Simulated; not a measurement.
C2H7AlO, SMILES [CH3][Al]([CH3])[OH], a geometry optimisation

With the Python package of the program (0.2.0).

Run as a notebook:

```python
import dft as az
from ase import Atoms
import numpy as np

atoms = Atoms(["C", "Al", "C", "O", "H", "H", "H", "H", "H", "H", "H"], positions=[
    (-0.052, 1.4453, -0.9943),
    (-0.0941, -0.3738, -0.3022),
    (0.5808, -0.7358, 1.5099),
    (-0.6608, -1.7353, -1.3335),
    (0.9402, 1.8715, -1.054),
    (-0.7168, 2.1477, -0.3447),
    (-0.5015, 1.4977, -2.0257),
    (1.5064, -1.4247, 1.4488),
    (-0.1842, -1.1693, 2.1873),
    (0.9548, 0.2139, 2.0091),
    (-1.7072, -1.7943, -1.0802),
])
mol = az.Crystal.molecule_from_ase(atoms)

setup = mol.calculation()
setup = setup.basis(gaussian="def2-SVP")
setup = setup.functional("pbe0")
symbols = [site.symbol for site in mol.cartesian_sites]
start = np.array([site.position_ang for site in mol.cartesian_sites], dtype=float)
r = setup.relax(force_tolerance=0.01).run(threads=1, pin="off").report
end = np.array(r["positions_ang"])
```

    

```python
print("reference energy %16.6f eV" % r["reference_energy_ev"])
print("total energy     %16.6f eV" % r["free_energy_ev"])
print("occupied (up, down):", r["n_occupied"], " virtual:", r["n_virtual"], " frozen:", r["n_frozen"])
```

    reference energy    -10820.782895 eV
    total energy        -10820.782895 eV
    occupied (up, down): [20, 20]  virtual: [75, 75]  frozen: 0

```python
print("bond        before    after (A)")
for i, j in [(0, 1), (0, 4), (0, 5), (0, 6), (1, 2), (1, 3), (2, 7), (2, 8), (2, 9), (3, 10)]:
    d0, d1 = (np.linalg.norm(xyz[i] - xyz[j]) for xyz in (start, end))
    print(f"{symbols[i]}{i}-{symbols[j]}{j}".ljust(10), f"{d0:8.4f} {d1:8.4f}")
with open("c2h7alo_opt.xyz", "w") as handle:
    handle.write(f"{len(symbols)}\nrelaxed C2H7AlO\n")
    handle.writelines(f"{s:2s} {x:11.6f} {y:11.6f} {z:11.6f}\n" for s, (x, y, z) in zip(symbols, end))
```

    bond        before    after (A)
    C0-Al1       1.9468   1.9493
    C0-H4        1.0815   1.1031
    C0-H5        1.1650   1.1038
    C0-H6        1.1263   1.1010
    Al1-C2       1.9673   1.9590
    Al1-O3       1.7996   1.7133
    C2-H7        1.1554   1.1048
    C2-H8        1.1100   1.1021
    C2-H9        1.1362   1.1029
    O3-H10       1.0782   0.9582

File `c2h7alo_opt.xyz` afterwards:
```text
11
relaxed C2H7AlO
C    -0.000458    1.506443   -1.059379
Al   -0.235727   -0.246289   -0.239421
C     0.546095   -0.756788    1.482768
O    -1.176386   -1.358655   -1.141130
H     1.062225    1.798352   -1.106455
H    -0.511692    2.289533   -0.473096
H    -0.408237    1.535911   -2.081648
H     1.592886   -1.082475    1.345913
H     0.015281   -1.585315    1.979115
H     0.574240    0.094093    2.183867
H    -1.392628   -2.251911   -0.870035
```

Total energies depend on the basis set; only differences at equal settings carry meaning. The end point is the stationary point reached from this start; no frequency run checks that it is a minimum, and the basis set is modest. Timing: 70 s on 1 thread of Intel(R) Xeon(R) 6975P-C (Granite Rapids), with other jobs on the host, peak memory 0.27 GiB.

(Lines on the test bed's own set-up are left out of the output.)
